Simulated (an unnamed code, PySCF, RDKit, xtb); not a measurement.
# Solving CH2FGeSi+, step by step, part 2 of 2

Only the formula CH2FGeSi+ is given (charge +1). Aim: find the structure of lowest free energy at 298.15 K, then its properties.

xtb, the unnamed code and PySCF; isolated molecules.

**10. c816a at CCSD(T)/def2-TZVP**

input.yaml reads:

```yaml
crystal:
  periodic: [false, false, false]
  atoms:
    - symbol: C
      position_ang: [-0.474211, -1.492037, 0.479551]
    - symbol: F
      position_ang: [0.675934, 1.155533, 0.157477]
    - symbol: Ge
      position_ang: [-1.720100, -2.834302, 0.776113]
    - symbol: Si
      position_ang: [-0.591820, 0.239920, 0.443794]
    - symbol: H
      position_ang: [0.541507, -1.889939, 0.288965]
    - symbol: H
      position_ang: [-1.802470, 1.042330, 0.659713]
basis:
  gaussian: {orbitals: def2-TZVP}
total_charge: 1
correlation: {method: ccsd_t, frozen_orbitals: {Ge: 9, Si: 5, H: 0, C: 1, F: 1}}
```

On the command line:

```
$ dft run input.yaml --threads 2 --pin off --max-ram 4350MiB --events-out events.jsonl --progress --plain --runs-dir runs
```

What it wrote, cut to the lines that bear on the results:

```text
Warning: RAYON_NUM_THREADS=2 ignored (pool sized by the plan → 2); use --threads N
Functional definition: HF
  name "HF"
[...]
1048 factors; integrals over basis functions are off by at most 1.2e-3 eV
[...]
mean field -68099.24001199 eV, -2502.6009111177 hartree, gradient 1.8e-6 eV, S^2 0.000000; 0 other end points of the search recorded, 0 dependent functions left out
16 core orbitals not correlated: weight in the atoms' cores, before any rotation towards them, 1.000 or more for the frozen orbitals, at most 0.000 for the correlated occupied ones
reference -68099.24001199 eV, -2502.6009111177 hartree; 15, 15 occupied and 128, 128 virtual orbitals, 1048 factors
second order -19.32940388 eV of doubles, -0.00000000 eV of singles
cycle   1  -19.12828931 eV  change    2.0e-1 eV  update   1.1e-1
[...]
cycle  12  -19.78864909 eV  change   -1.4e-5 eV  update   7.5e-6
perturbative correction -0.81411127 eV, -0.0299180372 hartree
Total energy: -68119.84277234 eV, -2503.3580485956 hartree
```

Wall time 63 s (2 threads of Intel Xeon at 2.50GHz (Skylake/Cascade Lake), shared host); peak memory 1.2 GiB.

For c421 the log finds that unrestricted Hartree-Fock orbitals lie lower, a sign to watch the closed-shell reference there.

**11. Free energies and the winner**

Energies in kcal/mol from c650a; G adds the thermal terms to the CCSD(T)/def2-TZVP energy.

| label | SMILES | spin | B3LYP-D3(BJ)/def2-SVP | HF/def2-TZVP | MP2/def2-TZVP | CCSD(T)/def2-TZVP | G | share at equilibrium | T1 |
| --- | --- | --- | --- | --- | --- | --- | --- | --- | --- |
| c650a | F[SiH+][CH]=[Ge] | singlet | 0.0 | 0.0 | 0.0 | 0.0 | 0.0 | 86.9 % | 0.014 |
| c816a | F[SiH+][CH]=[Ge] | singlet | 1.3 | 1.4 | 1.0 | 1.1 | 1.1 | 13.1 % | 0.014 |
| c421 | [CH2]1[Si][F][Ge]1 ‡ | singlet | 2.4 | 12.9 | 11.5 | 7.7 | 8.6 | < 0.1 % | 0.015 |

‡ marks the bonded skeleton alone, with all bonds drawn single: no Lewis structure was assigned that passes a check against the bond lengths.

Lowest found: c650a, `F[SiH+][CH]=[Ge]`, a singlet of point group Cs. Bond lengths: C1–Ge3 1.859 Å, C1–Si4 1.737 Å, F2–Si4 1.596 Å, Si4–H5 1.469 Å, C1–H6 1.105 Å. Angles: Ge3–C1–Si4 128.1°, C1–Si4–F2 117.9°, Ge3–C1–H6 116.7°, Si4–C1–H6 115.2°, C1–Si4–H5 130.2°, F2–Si4–H5 112.0°.

```xyz
6

C     0.1405   -0.8704   -0.0427
F    -2.1813    0.5642    0.7986
Ge    0.4797    0.0557   -1.6190
Si   -1.1410   -0.6087    1.0997
H    -1.4505   -1.3097    2.3529
H     0.8345   -1.6920    0.2092
```

**12. Density, orbitals and dipole (PBE0/def2-TZVPD)**

input.yaml reads:

```yaml
crystal:
  periodic: [false, false, false]
  atoms:
    - {symbol: C, position_ang: [0.140543, -0.870366, -0.042711]}
    - {symbol: F, position_ang: [-2.181253, 0.564185, 0.798551]}
    - {symbol: Ge, position_ang: [0.479731, 0.055651, -1.618999]}
    - {symbol: Si, position_ang: [-1.140975, -0.608707, 1.099668]}
    - {symbol: H, position_ang: [-1.450539, -1.309673, 2.352879]}
    - {symbol: H, position_ang: [0.834547, -1.691954, 0.209162]}
basis:
  gaussian:
    orbitals: def2-TZVPD
output:
  forces: true
  orbitals: {seedname: orbitals}
hamiltonian:
  xc: {name: PBE0}
total_charge: 1
```

On the command line:

```
$ dft run input.yaml --threads 2 --pin off --max-ram 4350MiB --events-out events.jsonl --progress --plain --runs-dir runs
```

What it wrote, cut to the lines that bear on the results:

```text
Warning: RAYON_NUM_THREADS=2 ignored (pool sized by the plan → 2); use --threads N
Functional definition: PBE0
  name "PBE0"
[...]
1195 factors; their error is unknown
[...]
mean field -68162.34494281 eV, -2504.9199745514 hartree, gradient 1.9e-5 eV, S^2 0.000000; 0 other end points of the search recorded, 0 dependent functions left out
[...]
reference -68162.34497659 eV, -2504.9199757930 hartree; 31, 31 occupied and 161, 161 virtual orbitals, 1195 factors
Total energy: -68162.34497659 eV, -2504.9199757930 hartree
Atom 0 at     0.140543    -0.870366    -0.042711 Å, force    -0.021001    -0.021557     0.052668 eV/Å
Atom 1 at    -2.181253     0.564185     0.798551 Å, force     0.767961    -0.875821     0.234574 eV/Å
Atom 2 at     0.479731     0.055651    -1.618999 Å, force    -0.099825    -0.161434     0.321780 eV/Å
Atom 3 at    -1.140975    -0.608707     1.099668 Å, force    -0.448256     0.817850    -0.529233 eV/Å
Atom 4 at    -1.450539    -1.309673     2.352879 Å, force     0.002225     0.018233    -0.025666 eV/Å
Atom 5 at     0.834547    -1.691954     0.209162 Å, force    -0.201103     0.222728    -0.054123 eV/Å
Dipole moment:     0.203416    -0.370747     0.239824 e Å
```

Run time: 12 s. Hardware: 2 threads of Intel Xeon at 2.50GHz (Skylake/Cascade Lake), shared host; peak memory 0.5 GiB.

**13. Frequencies after a tight-binding relaxation (GFN2-xTB)**

start.xyz reads:

```xyz
6
c650a
C      0.140543    -0.870366    -0.042711
F     -2.181253     0.564185     0.798551
Ge     0.479731     0.055651    -1.618999
Si    -1.140975    -0.608707     1.099668
H     -1.450539    -1.309673     2.352879
H      0.834547    -1.691954     0.209162
```

On the command line:

```
$ xtb start.xyz --gfn 2 --ohess tight --chrg 1
```

What it wrote, cut to the lines that bear on the results:

```text
* xtb version 6.7.1
[...]
          :  # basis functions                  30          :
[...]
          :  # electrons                        20          :
[...]
          :  Hamiltonian                  GFN2-xTB          :
[...]
          :  net charge                          1          :
          :  unpaired electrons                  0          :
[...]
   *** convergence criteria satisfied after 20 iterations ***
[...]
   *** GEOMETRY OPTIMIZATION CONVERGED AFTER 11 ITERATIONS ***
[...]
   *** convergence criteria satisfied after 3 iterations ***
[...]
         ::                     SUMMARY                     ::
         :::::::::::::::::::::::::::::::::::::::::::::::::::::
         :: total energy             -11.137472905167 Eh    ::
         :: gradient norm              0.000111863201 Eh/a0 ::
         :: HOMO-LUMO gap              2.414720870679 eV    ::
         ::.................................................::
         :: SCC energy               -11.213835771393 Eh    ::
         :: -> isotropic ES            0.101350177222 Eh    ::
         :: -> anisotropic ES         -0.013751063270 Eh    ::
         :: -> anisotropic XC         -0.008291197781 Eh    ::
         :: -> dispersion             -0.003550785210 Eh    ::
         :: repulsion energy           0.076362866226 Eh    ::
         :: add. restraining           0.000000000000 Eh    ::
         :: total charge               1.000000000000 e     ::
         :::::::::::::::::::::::::::::::::::::::::::::::::::::
[...]
        10        2.0000           -0.5759689             -15.6729 (HOMO)
        11                         -0.4872295             -13.2582 (LUMO)
[...]
     #   Z          covCN         q      C6AA      α(0)
     1   6 C        2.705    -0.221    33.865     9.525
     2   9 F        0.705    -0.171    10.948     3.907
     3  32 Ge       0.924     0.483   272.990    35.337
     4  14 Si       2.539     0.626   170.006    28.592
     5   1 H        0.923     0.106     1.728     2.056
     6   1 H        0.924     0.176     1.230     1.735
[...]
          | TOTAL ENERGY              -11.137472905153 Eh   |
          | TOTAL ENTHALPY            -11.106180051051 Eh   |
          | TOTAL FREE ENERGY         -11.143991065699 Eh   |
          | GRADIENT NORM               0.000111947587 Eh/α |
[...]
```

**14. Electronic excitations (TD-B3LYP/def2-SVPD)**

An in-house driver calls PySCF's response routines at TD-B3LYP/def2-SVPD; it has no typed input.

What it wrote:

```text
coarse grid: 29256 points
cycle   1  E = -2504.8640695770  dE = -5.106e-02  |g| = 7.844e-01  |ddm| = 3.023e+00
cycle   2  E = -2504.5689274128  dE =  2.951e-01  |g| = 1.345e+00  |ddm| = 2.099e+00
cycle   3  E = -2504.9823132096  dE = -4.134e-01  |g| = 1.507e-01  |ddm| = 1.389e+00
cycle   4  E = -2504.9898632490  dE = -7.550e-03  |g| = 5.604e-02  |ddm| = 2.795e-01
cycle   5  E = -2504.9906459689  dE = -7.827e-04  |g| = 3.334e-02  |ddm| = 8.546e-02
cycle   6  E = -2504.9908433922  dE = -1.974e-04  |g| = 4.881e-03  |ddm| = 2.817e-02
cycle   7  E = -2504.9908499372  dE = -6.545e-06  |g| = 2.033e-03  |ddm| = 8.064e-03
final grid: 58520 points
cycle   8  E = -2504.9907477486  dE =  1.413e-06  |g| = 3.000e-03  |ddm| = 6.896e-03
cycle   9  E = -2504.9907443040  dE =  3.445e-06  |g| = 4.548e-03  |ddm| = 9.820e-03
cycle  10  E = -2504.9907504030  dE = -6.099e-06  |g| = 4.671e-04  |ddm| = 5.751e-03
cycle  11  E = -2504.9907504669  dE = -6.397e-08  |g| = 1.344e-05  |ddm| = 4.883e-04
cycle  12  E = -2504.9907504670  dE = -7.458e-11  |g| = 4.612e-06  |ddm| = 3.070e-05
converged SCF energy = -2504.9907504670

Static polarisability (au): isotropic 62.834, principal 44.156 50.266 94.079

Singlet excitations
state   eV       nm        f      main configurations
  1   3.0283    409.4   0.00007   H->L 1.00
  2   3.8222    324.4   0.03033   H-1->L 0.94
  3   4.0706    304.6   0.01830   H-1->L+1 0.99
  4   4.2336    292.9   0.18655   H->L+1 0.90
  5   6.1955    200.1   0.05859   H->L+3 0.92
  6   6.2261    199.1   0.00317   H-1->L+2 0.92
  7   6.2824    197.4   0.05344   H->L+2 0.84, H-2->L 0.10
  8   6.5203    190.2   0.00018   H-2->L+1 0.97

Triplet excitations (Tamm-Dancoff, eV): 2.7696 2.7963 2.8072
```

The roots found:

| excited state | energy (eV) | strength |
| --- | --- | --- |
| 1 | 3.028 | 0.0001 |
| 2 | 3.822 | 0.0303 |
| 3 | 4.071 | 0.0183 |
| 4 | 4.234 | 0.1865 |
| 5 | 6.196 | 0.0586 |
| 6 | 6.226 | 0.0032 |
| 7 | 6.282 | 0.0534 |
| 8 | 6.520 | 0.0002 |

**15. NMR shieldings (GIAO PBE0/pcSseg-1)**

An in-house driver calls PySCF's response routines at GIAO PBE0/pcSseg-1; it has no typed input.

What it wrote:

```text
coarse grid: 29256 points
cycle   1  E = -2504.4642262981  dE = -1.209e-01  |g| = 1.058e+00  |ddm| = 2.553e+00
cycle   2  E = -2504.2599812988  dE =  2.042e-01  |g| = 1.403e+00  |ddm| = 1.659e+00
cycle   3  E = -2504.5859701855  dE = -3.260e-01  |g| = 2.183e-01  |ddm| = 1.117e+00
cycle   4  E = -2504.5986684554  dE = -1.270e-02  |g| = 6.761e-02  |ddm| = 2.723e-01
cycle   5  E = -2504.5994942705  dE = -8.258e-04  |g| = 3.624e-02  |ddm| = 6.577e-02
cycle   6  E = -2504.5997544007  dE = -2.601e-04  |g| = 3.547e-03  |ddm| = 2.567e-02
cycle   7  E = -2504.5997564154  dE = -2.015e-06  |g| = 1.173e-03  |ddm| = 3.421e-03
final grid: 58520 points
cycle   8  E = -2504.5996944648  dE =  1.395e-07  |g| = 1.504e-03  |ddm| = 2.775e-03
cycle   9  E = -2504.5996940008  dE =  4.639e-07  |g| = 2.224e-03  |ddm| = 3.227e-03
cycle  10  E = -2504.5996949212  dE = -9.204e-07  |g| = 1.984e-04  |ddm| = 1.813e-03
cycle  11  E = -2504.5996949299  dE = -8.665e-09  |g| = 4.179e-05  |ddm| = 1.823e-04
cycle  12  E = -2504.5996949304  dE = -4.547e-10  |g| = 7.453e-06  |ddm| = 4.318e-05
converged SCF energy = -2504.5996949304

GIAO shielding tensors (ppm)
atom      isotropic    diamagn.    paramagn.     s11        s22        s33       span
  0 C       45.120     269.910    -224.790   -135.351     77.341    193.370    328.721
  1 F      256.273     468.152    -211.879    127.587    314.390    326.840    199.252
  2 Ge      21.901    2751.882   -2729.981  -1307.872   -611.296   1984.873   3292.745
  3 Si     229.628     879.055    -649.427     59.478    265.008    364.399    304.921
  4 H       24.502      25.264      -0.762     21.106     22.041     30.361      9.255
  5 H       23.612      29.349      -5.737     17.463     25.978     27.395      9.933
```

Isotropic shieldings, averaged over atoms that the bond graph makes equivalent (absolute, not shifts):

| atoms | shielding (ppm) |
| --- | --- |
| C1 | 45.1 |
| F2 | 256.3 |
| Ge3 | 21.9 |
| Si4 | 229.6 |
| H5 | 24.50 |
| H6 | 23.61 |

**16. One electron fewer at the same geometry (PBE0/def2-TZVPD)**

Edit input.yaml of step 12 so:

```diff
@@ -1 +1,4 @@
+basis:
+  gaussian:
+    orbitals: def2-TZVPD
 crystal:
@@ -9,10 +12,7 @@
     - {symbol: H, position_ang: [0.834547, -1.691954, 0.209162]}
-basis:
-  gaussian:
-    orbitals: def2-TZVPD
-output:
-  forces: true
-  orbitals: {seedname: orbitals}
+total_charge: 2
+magnetization:
+  spin_polarized: true
+  initial_magnetization: 1
 hamiltonian:
   xc: {name: PBE0}
-total_charge: 1
```

On the command line:

```
$ dft run input.yaml --threads 2 --pin off --max-ram 4350MiB --events-out events.jsonl --progress --plain --runs-dir runs
```

What it wrote:

```text
Warning: RAYON_NUM_THREADS=2 ignored (pool sized by the plan → 2); use --threads N
[... 2 set-up lines as earlier in the session ...]
  parameter a = 0.25
  parameter kappa = 0.804
  parameter beta = 0.06672455060314922
  exchange = (1 - a)*pbe_x(kappa = kappa, mu = beta*pi^2/3) + a*exact_x
  correlation = pbe_c(beta = beta)
1195 factors; their error is unknown
mean field evaluation 1: about -68112.7235 eV, gradient 9.3e1 eV
mean field evaluation 2: about -67858.9341 eV, gradient 1.9e2 eV
mean field evaluation 4: about -68142.5134 eV, gradient 2.7e1 eV
mean field evaluation 8: about -68146.5388 eV, gradient 3.4e-1 eV
mean field evaluation 16: about -68146.7863 eV, gradient 1.6e-2 eV
mean field evaluation 32: about -68146.9952 eV, gradient 4.6e0 eV
mean field -68147.52156686 eV, -2504.3752255329 hartree, gradient 1.6e-5 eV, S^2 0.753548; 2 other end points of the search recorded, 0 dependent functions left out
reference -68147.52159932 eV, -2504.3752267259 hartree; 31, 30 occupied and 161, 162 virtual orbitals, 1195 factors
Total energy: -68147.52159932 eV, -2504.3752267259 hartree
```

Run time: 34 s. Hardware: 2 threads of Intel Xeon at 2.50GHz (Skylake/Cascade Lake), shared host; peak memory 0.67 GiB.

Difference from the parent: 14.82 eV.

**17. One electron more at the same geometry (PBE0/def2-TZVPD)**

Edit input.yaml of step 16 so:

```diff
@@ -1,4 +1 @@
-basis:
-  gaussian:
-    orbitals: def2-TZVPD
 crystal:
@@ -12,3 +9,5 @@
     - {symbol: H, position_ang: [0.834547, -1.691954, 0.209162]}
-total_charge: 2
+basis:
+  gaussian:
+    orbitals: def2-TZVPD
 magnetization:
@@ -18 +17,3 @@
   xc: {name: PBE0}
+scf:
+  lower_state_search: "off"
```

On the command line:

```
$ dft run input.yaml --threads 2 --pin off --max-ram 4350MiB --events-out events.jsonl --progress --plain --runs-dir runs
```

What it wrote, cut to the lines that bear on the results:

```text
Warning: RAYON_NUM_THREADS=2 ignored (pool sized by the plan → 2); use --threads N
[... 2 set-up lines as earlier in the session ...]
[...]
1195 factors; their error is unknown
[...]
mean field -68168.61813760 eV, -2505.1505102079 hartree, gradient 3.3e-6 eV, S^2 0.755540; 0 other end points of the search recorded, 0 dependent functions left out
reference -68168.61817919 eV, -2505.1505117362 hartree; 32, 31 occupied and 160, 161 virtual orbitals, 1195 factors
Total energy: -68168.61817919 eV, -2505.1505117362 hartree
Checks for a lower state left out: stability, starts, cluster_reference, orbital_swaps, neighbouring_geometries, increment
```

Run time: 29 s. Hardware: 2 threads of Intel Xeon at 2.50GHz (Skylake/Cascade Lake), shared host; peak memory 0.7 GiB.

Parent less the species with the added electron: 6.27 eV.

**18. The triplet at the same geometry (PBE0/def2-TZVPD)**

Edit input.yaml of step 17 so:

```diff
@@ -10,10 +10,5 @@
 basis:
-  gaussian:
-    orbitals: def2-TZVPD
-magnetization:
-  spin_polarized: true
-  initial_magnetization: 1
-hamiltonian:
-  xc: {name: PBE0}
-scf:
-  lower_state_search: "off"
+  gaussian: {orbitals: def2-TZVPD}
+magnetization: {spin_polarized: true, initial_magnetization: 2}
+total_charge: 1
+hamiltonian: {xc: {name: PBE0}}
```

On the command line:

```
$ dft run input.yaml --threads 2 --pin off --max-ram 4350MiB --events-out events.jsonl --progress --plain --runs-dir runs
```

What it wrote, cut to the lines that bear on the results:

```text
Warning: RAYON_NUM_THREADS=2 ignored (pool sized by the plan → 2); use --threads N
[... 7 set-up lines as earlier in the session ...]
1195 factors; their error is unknown
mean field evaluation 1: about -68133.1535 eV, gradient 7.3e1 eV
mean field evaluation 2: about -67966.3890 eV, gradient 1.7e2 eV
mean field evaluation 4: about -68155.4950 eV, gradient 2.6e1 eV
mean field evaluation 8: about -68158.8765 eV, gradient 1.7e-1 eV
mean field evaluation 16: about -68159.1242 eV, gradient 1.5e-2 eV
mean field evaluation 32: about -68159.2584 eV, gradient 5.9e0 eV
mean field -68159.63088991 eV, -2504.8202349472 hartree, gradient 6.0e-6 eV, S^2 2.011327; 4 other end points of the search recorded, 0 dependent functions left out
reference -68159.63092434 eV, -2504.8202362121 hartree; 32, 30 occupied and 160, 162 virtual orbitals, 1195 factors
Total energy: -68159.63092434 eV, -2504.8202362121 hartree
```

Wall time 52 s (2 threads of Intel Xeon at 2.50GHz (Skylake/Cascade Lake), shared host); peak memory 0.98 GiB.

It lies 2.71 eV above the singlet.

**19. Stability of the closed-shell solution (PBE0/def2-SVP)**

job.py reads:

```python
from pyscf import gto, dft

molecule = gto.Mole()
molecule.atom = [
    ('C', (0.140543, -0.870366, -0.042711)),
    ('F', (-2.181253, 0.564185, 0.798551)),
    ('Ge', (0.479731, 0.055651, -1.618999)),
    ('Si', (-1.140975, -0.608707, 1.099668)),
    ('H', (-1.450539, -1.309673, 2.352879)),
    ('H', (0.834547, -1.691954, 0.209162)),
]
molecule.charge = 1
molecule.spin = 0
molecule.basis = 'def2-svp'
molecule.verbose = 3
molecule.max_memory = 3100
molecule.build()

ks = dft.RKS(molecule, xc='pbe0')
ks = ks.density_fit(auxbasis='def2-universal-jkfit')
ks.max_cycle = 100
ks.grids.level = 3
ks.kernel()
if not ks.converged:
    ks = ks.newton().run(ks.mo_coeff, ks.mo_occ)

energy = ks.e_tot
print(f'total energy: {energy:.8f} hartree')
mo_i, mo_e, stable_i, stable_e = ks.stability(internal=True, external=True, return_status=True)
print('stable: internal', stable_i, 'external', stable_e)
```

On the command line:

```
$ OMP_NUM_THREADS=2 python job.py
```

What it wrote:

```text
converged SCF energy = -2504.38269445363
total energy: -2504.38269445 hartree
<class 'pyscf.df.df_jk.DFRKS'> wavefunction is stable in the internal stability analysis
<class 'pyscf.df.df_jk.DFRKS'> wavefunction is stable in the real -> complex stability analysis
<class 'pyscf.df.df_jk.DFRKS'> wavefunction is stable in the RHF/RKS -> UHF/UKS stability analysis
stable: internal True external True
```

**20. Results**

The summary covers parts 1 to 2.

```
                                                        quantity                                                                     value
                                          lowest structure found                                             F[SiH+][CH]=[Ge], singlet, Cs
                                                   next finalist                       F[SiH+][CH]=[Ge], singlet, 1.1 kcal/mol higher in G
                       share at equilibrium, among the finalists                                                                    86.9 %
                                                          funnel  83 starts, 55 minima at GFN2-xTB, 13 screening runs, 4 relaxed, 3 ranked
harmonic wavenumbers, lowest and highest (B3LYP-D3(BJ)/def2-SVP)                                                          76 and 3099 cm⁻¹
                             rotational constants, same geometry                                             0.3593, 0.05206, 0.04547 cm⁻¹
                                   HOMO energy (PBE0/def2-TZVPD)                                                                 -12.87 eV
                                   LUMO energy (PBE0/def2-TZVPD)                                                                  -8.16 eV
                                 HOMO–LUMO gap (PBE0/def2-TZVPD)                                                                   4.71 eV
                          lowest excitation (TD-B3LYP/def2-SVPD)                                                       3.03 eV (f = 0.000)
                    strongest of the states computed, same level                                                       4.23 eV (f = 0.187)
             lowest triplet excitation, same level, Tamm-Dancoff                                                                   2.77 eV
                                      vertical ionisation energy                                                                  14.82 eV
                  vertical recombination energy (electron added)                                                                   6.27 eV
                                   vertical triplet less singlet                                                                  +2.71 eV
```

In words: `F[SiH+][CH]=[Ge]` comes out lowest. The next finalist is drawn with the same bonds. At 1.1 kcal/mol the two aren't resolved. B3LYP-D3(BJ)/def2-SVP, HF/def2-TZVP and MP2/def2-TZVP already put its bonding pattern lowest among the structures in one piece. Lowest found is not proven lowest: the search is finite, and each finalist counts with one conformer. Patterns outside the rules of the enumeration were met only by chance.
